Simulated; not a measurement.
# Si64C63 (C vacancy (k site) in 4H-SiC, 128-site cell): the cost of one run

Method: DFT PBE, scalar-relativistic, plane waves, PAW, and further levels as typed in the inputs.

## Step 1: The structure to begin with

It takes space group P3m1 (No. 156, trigonal). Conventional cell: a = 12.316 Å, b = 12.316 Å, c = 10.080 Å, α = 90.00°, β = 90.00°, γ = 120.00°. Around Si (site symmetry m) lie 3 C at 1.89 to 1.90 Å. Around Si (site symmetry 3m) lie 3 C at 1.88 Å. C (site symmetry m) has 4 Si at 1.88 to 1.90 Å as nearest neighbours. C (site symmetry 1) is surrounded by 4 Si at 1.89 Å. Si (site symmetry 3m) has 4 C at 1.88 to 1.89 Å as nearest neighbours. Around Si (site symmetry m) lie 4 C at 1.89 to 1.90 Å. Si (site symmetry 1) has 4 C at 1.88 to 1.89 Å as nearest neighbours. Only part of the 39 independent sites is listed.

The input asks for a charge of +2 e on the cell.

Coordinates:

```
Si C
1.0
    12.31600    0.00000    0.00000
    -6.15800   10.66597    0.00000
     0.00000    0.00000   10.08000
Si C
64 63
Direct
  0.08333 0.16667 0.43780
  0.08333 0.91667 0.43780
  0.83333 0.91667 0.43780
  0.00000 0.00000 0.68790
  0.00000 0.00000 0.18790
  0.33333 0.16667 0.43780
  0.83333 0.16667 0.43780
  0.83333 0.66667 0.43780
  0.00000 0.25000 0.68790
  0.00000 0.75000 0.68790
  0.25000 0.00000 0.68790
  0.25000 0.25000 0.68790
  0.75000 0.00000 0.68790
  0.75000 0.75000 0.68790
  0.00000 0.25000 0.18790
  0.00000 0.75000 0.18790
  0.25000 0.00000 0.18790
  0.25000 0.25000 0.18790
  0.75000 0.00000 0.18790
  0.75000 0.75000 0.18790
  0.08333 0.41667 0.43780
  0.08333 0.66667 0.43780
  0.33333 0.41667 0.43780
  0.33333 0.91667 0.43780
  0.58333 0.66667 0.43780
  0.58333 0.91667 0.43780
  0.16667 0.08333 0.93780
  0.91667 0.08333 0.93780
  0.91667 0.83333 0.93780
  0.25000 0.50000 0.68790
  0.25000 0.75000 0.68790
  0.50000 0.25000 0.68790
  0.50000 0.75000 0.68790
  0.75000 0.25000 0.68790
  0.75000 0.50000 0.68790
  0.16667 0.33333 0.93780
  0.16667 0.83333 0.93780
  0.66667 0.83333 0.93780
  0.25000 0.50000 0.18790
  0.25000 0.75000 0.18790
  0.50000 0.25000 0.18790
  0.50000 0.75000 0.18790
  0.75000 0.25000 0.18790
  0.75000 0.50000 0.18790
  0.58333 0.16667 0.43780
  0.58333 0.41667 0.43780
  0.83333 0.41667 0.43780
  0.00000 0.50000 0.68790
  0.50000 0.00000 0.68790
  0.50000 0.50000 0.68790
  0.41667 0.08333 0.93780
  0.41667 0.33333 0.93780
  0.66667 0.08333 0.93780
  0.66667 0.58333 0.93780
  0.91667 0.33333 0.93780
  0.91667 0.58333 0.93780
  0.00000 0.50000 0.18790
  0.50000 0.00000 0.18790
  0.50000 0.50000 0.18790
  0.33333 0.66667 0.43780
  0.16667 0.58333 0.93780
  0.41667 0.58333 0.93780
  0.41667 0.83333 0.93780
  0.66667 0.33333 0.93780
  0.16667 0.08333 0.74980
  0.91667 0.08333 0.74980
  0.91667 0.83333 0.74980
  0.00000 0.25000 0.50050
  0.00000 0.75000 0.50050
  0.25000 0.00000 0.50050
  0.25000 0.25000 0.50050
  0.75000 0.00000 0.50050
  0.75000 0.75000 0.50050
  0.08333 0.16667 0.24980
  0.08333 0.91667 0.24980
  0.83333 0.91667 0.24980
  0.16667 0.33333 0.74980
  0.16667 0.83333 0.74980
  0.66667 0.83333 0.74980
  0.33333 0.16667 0.24980
  0.83333 0.16667 0.24980
  0.83333 0.66667 0.24980
  0.00000 0.00000 0.00050
  0.41667 0.08333 0.74980
  0.41667 0.33333 0.74980
  0.66667 0.08333 0.74980
  0.66667 0.58333 0.74980
  0.91667 0.33333 0.74980
  0.91667 0.58333 0.74980
  0.25000 0.50000 0.50050
  0.25000 0.75000 0.50050
  0.50000 0.25000 0.50050
  0.50000 0.75000 0.50050
  0.75000 0.25000 0.50050
  0.75000 0.50000 0.50050
  0.08333 0.41667 0.24980
  0.08333 0.66667 0.24980
  0.33333 0.41667 0.24980
  0.33333 0.91667 0.24980
  0.58333 0.66667 0.24980
  0.58333 0.91667 0.24980
  0.00000 0.25000 0.00050
  0.00000 0.75000 0.00050
  0.25000 0.00000 0.00050
  0.25000 0.25000 0.00050
  0.75000 0.00000 0.00050
  0.75000 0.75000 0.00050
  0.00000 0.50000 0.50050
  0.50000 0.00000 0.50050
  0.50000 0.50000 0.50050
  0.16667 0.58333 0.74980
  0.41667 0.58333 0.74980
  0.41667 0.83333 0.74980
  0.58333 0.16667 0.24980
  0.58333 0.41667 0.24980
  0.83333 0.41667 0.24980
  0.25000 0.50000 0.00050
  0.25000 0.75000 0.00050
  0.50000 0.25000 0.00050
  0.50000 0.75000 0.00050
  0.75000 0.25000 0.00050
  0.75000 0.50000 0.00050
  0.66667 0.33333 0.74980
  0.33333 0.66667 0.24980
  0.00000 0.50000 0.00050
  0.50000 0.00000 0.00050
  0.50000 0.50000 0.00050
```

## Step 2: Relaxing the atoms: Si64C63 defect cell, no spin, charge +2

Contents of input.yaml:

```yaml
crystal:
  lattice:
    - [12.316, 0.0, 0.0]
    - [-6.158, 10.66596887, 0.0]
    - [0.0, 0.0, 10.08]
  atoms:
    - { symbol: Si, position: [0.08333333, 0.16666667, 0.4378] }
    - { symbol: Si, position: [0.08333333, 0.91666667, 0.4378] }
    - { symbol: Si, position: [0.83333333, 0.91666667, 0.4378] }
    - { symbol: Si, position: [0.0, 0.0, 0.6879] }
    - { symbol: C, position: [0.16666667, 0.08333333, 0.7498] }
    - { symbol: C, position: [0.91666667, 0.08333333, 0.7498] }
    - { symbol: C, position: [0.91666667, 0.83333333, 0.7498] }
    - { symbol: C, position: [0.0, 0.25, 0.5005] }
    - { symbol: C, position: [0.0, 0.75, 0.5005] }
    - { symbol: C, position: [0.25, 0.0, 0.5005] }
    - { symbol: C, position: [0.25, 0.25, 0.5005] }
    - { symbol: C, position: [0.75, 0.0, 0.5005] }
    - { symbol: C, position: [0.75, 0.75, 0.5005] }
    - { symbol: C, position: [0.08333333, 0.16666667, 0.2498] }
    - { symbol: C, position: [0.08333333, 0.91666667, 0.2498] }
    - { symbol: C, position: [0.83333333, 0.91666667, 0.2498] }
    - { symbol: Si, position: [0.0, 0.0, 0.1879] }
    - { symbol: Si, position: [0.33333333, 0.16666667, 0.4378] }
    - { symbol: Si, position: [0.83333333, 0.16666667, 0.4378] }
    - { symbol: Si, position: [0.83333333, 0.66666667, 0.4378] }
    - { symbol: Si, position: [0.0, 0.25, 0.6879] }
    - { symbol: Si, position: [0.0, 0.75, 0.6879] }
    - { symbol: Si, position: [0.25, 0.0, 0.6879] }
    - { symbol: Si, position: [0.25, 0.25, 0.6879] }
    - { symbol: Si, position: [0.75, 0.0, 0.6879] }
    - { symbol: Si, position: [0.75, 0.75, 0.6879] }
    - { symbol: C, position: [0.16666667, 0.33333333, 0.7498] }
    - { symbol: C, position: [0.16666667, 0.83333333, 0.7498] }
    - { symbol: C, position: [0.66666667, 0.83333333, 0.7498] }
    - { symbol: C, position: [0.33333333, 0.16666667, 0.2498] }
    - { symbol: C, position: [0.83333333, 0.16666667, 0.2498] }
    - { symbol: C, position: [0.83333333, 0.66666667, 0.2498] }
    - { symbol: Si, position: [0.0, 0.25, 0.1879] }
    - { symbol: Si, position: [0.0, 0.75, 0.1879] }
    - { symbol: Si, position: [0.25, 0.0, 0.1879] }
    - { symbol: Si, position: [0.25, 0.25, 0.1879] }
    - { symbol: Si, position: [0.75, 0.0, 0.1879] }
    - { symbol: Si, position: [0.75, 0.75, 0.1879] }
    - { symbol: Si, position: [0.08333333, 0.41666667, 0.4378] }
    - { symbol: Si, position: [0.08333333, 0.66666667, 0.4378] }
    - { symbol: Si, position: [0.33333333, 0.41666667, 0.4378] }
    - { symbol: Si, position: [0.33333333, 0.91666667, 0.4378] }
    - { symbol: Si, position: [0.58333333, 0.66666667, 0.4378] }
    - { symbol: Si, position: [0.58333333, 0.91666667, 0.4378] }
    - { symbol: Si, position: [0.16666667, 0.08333333, 0.9378] }
    - { symbol: Si, position: [0.91666667, 0.08333333, 0.9378] }
    - { symbol: Si, position: [0.91666667, 0.83333333, 0.9378] }
    - { symbol: C, position: [0.0, 0.0, 0.0005] }
    - { symbol: C, position: [0.41666667, 0.08333333, 0.7498] }
    - { symbol: C, position: [0.41666667, 0.33333333, 0.7498] }
    - { symbol: C, position: [0.66666667, 0.08333333, 0.7498] }
    - { symbol: C, position: [0.66666667, 0.58333333, 0.7498] }
    - { symbol: C, position: [0.91666667, 0.33333333, 0.7498] }
    - { symbol: C, position: [0.91666667, 0.58333333, 0.7498] }
    - { symbol: C, position: [0.25, 0.5, 0.5005] }
    - { symbol: C, position: [0.25, 0.75, 0.5005] }
    - { symbol: C, position: [0.5, 0.25, 0.5005] }
    - { symbol: C, position: [0.5, 0.75, 0.5005] }
    - { symbol: C, position: [0.75, 0.25, 0.5005] }
    - { symbol: C, position: [0.75, 0.5, 0.5005] }
    - { symbol: C, position: [0.08333333, 0.41666667, 0.2498] }
    - { symbol: C, position: [0.08333333, 0.66666667, 0.2498] }
    - { symbol: C, position: [0.33333333, 0.41666667, 0.2498] }
    - { symbol: C, position: [0.33333333, 0.91666667, 0.2498] }
    - { symbol: C, position: [0.58333333, 0.66666667, 0.2498] }
    - { symbol: C, position: [0.58333333, 0.91666667, 0.2498] }
    - { symbol: Si, position: [0.25, 0.5, 0.6879] }
    - { symbol: Si, position: [0.25, 0.75, 0.6879] }
    - { symbol: Si, position: [0.5, 0.25, 0.6879] }
    - { symbol: Si, position: [0.5, 0.75, 0.6879] }
    - { symbol: Si, position: [0.75, 0.25, 0.6879] }
    - { symbol: Si, position: [0.75, 0.5, 0.6879] }
    - { symbol: Si, position: [0.16666667, 0.33333333, 0.9378] }
    - { symbol: Si, position: [0.16666667, 0.83333333, 0.9378] }
    - { symbol: Si, position: [0.66666667, 0.83333333, 0.9378] }
    - { symbol: C, position: [0.0, 0.25, 0.0005] }
    - { symbol: C, position: [0.0, 0.75, 0.0005] }
    - { symbol: C, position: [0.25, 0.0, 0.0005] }
    - { symbol: C, position: [0.25, 0.25, 0.0005] }
    - { symbol: C, position: [0.75, 0.0, 0.0005] }
    - { symbol: C, position: [0.75, 0.75, 0.0005] }
    - { symbol: C, position: [0.0, 0.5, 0.5005] }
    - { symbol: C, position: [0.5, 0.0, 0.5005] }
    - { symbol: C, position: [0.5, 0.5, 0.5005] }
    - { symbol: Si, position: [0.25, 0.5, 0.1879] }
    - { symbol: Si, position: [0.25, 0.75, 0.1879] }
    - { symbol: Si, position: [0.5, 0.25, 0.1879] }
    - { symbol: Si, position: [0.5, 0.75, 0.1879] }
    - { symbol: Si, position: [0.75, 0.25, 0.1879] }
    - { symbol: Si, position: [0.75, 0.5, 0.1879] }
    - { symbol: Si, position: [0.58333333, 0.16666667, 0.4378] }
    - { symbol: Si, position: [0.58333333, 0.41666667, 0.4378] }
    - { symbol: Si, position: [0.83333333, 0.41666667, 0.4378] }
    - { symbol: Si, position: [0.0, 0.5, 0.6879] }
    - { symbol: Si, position: [0.5, 0.0, 0.6879] }
    - { symbol: Si, position: [0.5, 0.5, 0.6879] }
    - { symbol: Si, position: [0.41666667, 0.08333333, 0.9378] }
    - { symbol: Si, position: [0.41666667, 0.33333333, 0.9378] }
    - { symbol: Si, position: [0.66666667, 0.08333333, 0.9378] }
    - { symbol: Si, position: [0.66666667, 0.58333333, 0.9378] }
    - { symbol: Si, position: [0.91666667, 0.33333333, 0.9378] }
    - { symbol: Si, position: [0.91666667, 0.58333333, 0.9378] }
    - { symbol: C, position: [0.16666667, 0.58333333, 0.7498] }
    - { symbol: C, position: [0.41666667, 0.58333333, 0.7498] }
    - { symbol: C, position: [0.41666667, 0.83333333, 0.7498] }
    - { symbol: C, position: [0.58333333, 0.16666667, 0.2498] }
    - { symbol: C, position: [0.58333333, 0.41666667, 0.2498] }
    - { symbol: C, position: [0.83333333, 0.41666667, 0.2498] }
    - { symbol: Si, position: [0.0, 0.5, 0.1879] }
    - { symbol: Si, position: [0.5, 0.0, 0.1879] }
    - { symbol: Si, position: [0.5, 0.5, 0.1879] }
    - { symbol: Si, position: [0.33333333, 0.66666667, 0.4378] }
    - { symbol: C, position: [0.25, 0.5, 0.0005] }
    - { symbol: C, position: [0.25, 0.75, 0.0005] }
    - { symbol: C, position: [0.5, 0.25, 0.0005] }
    - { symbol: C, position: [0.5, 0.75, 0.0005] }
    - { symbol: C, position: [0.75, 0.25, 0.0005] }
    - { symbol: C, position: [0.75, 0.5, 0.0005] }
    - { symbol: C, position: [0.66666667, 0.33333333, 0.7498] }
    - { symbol: C, position: [0.33333333, 0.66666667, 0.2498] }
    - { symbol: Si, position: [0.16666667, 0.58333333, 0.9378] }
    - { symbol: Si, position: [0.41666667, 0.58333333, 0.9378] }
    - { symbol: Si, position: [0.41666667, 0.83333333, 0.9378] }
    - { symbol: C, position: [0.0, 0.5, 0.0005] }
    - { symbol: C, position: [0.5, 0.0, 0.0005] }
    - { symbol: C, position: [0.5, 0.5, 0.0005] }
    - { symbol: Si, position: [0.66666667, 0.33333333, 0.9378] }
total_charge: 2
scf:
  occupations: { method: fixed }
output:
  forces: true
  stress: false
  eigenvalues: true
kpoints:
  mp_grid: { grid: [1, 1, 1] }
hamiltonian:
  xc: pbe
relax:
  f_tol: 0.03
  max_steps: 60
```

Started as:

```bash
dft run input.yaml --threads 8 --pin off --max-ram 18432MiB --backend cpu --events-out ev --progress --plain --runs-dir out
```

What time and memory should one allow on 8 threads of Arm Neoverse N1, shared host?

About 70 s, with a peak of 1.8 GiB.
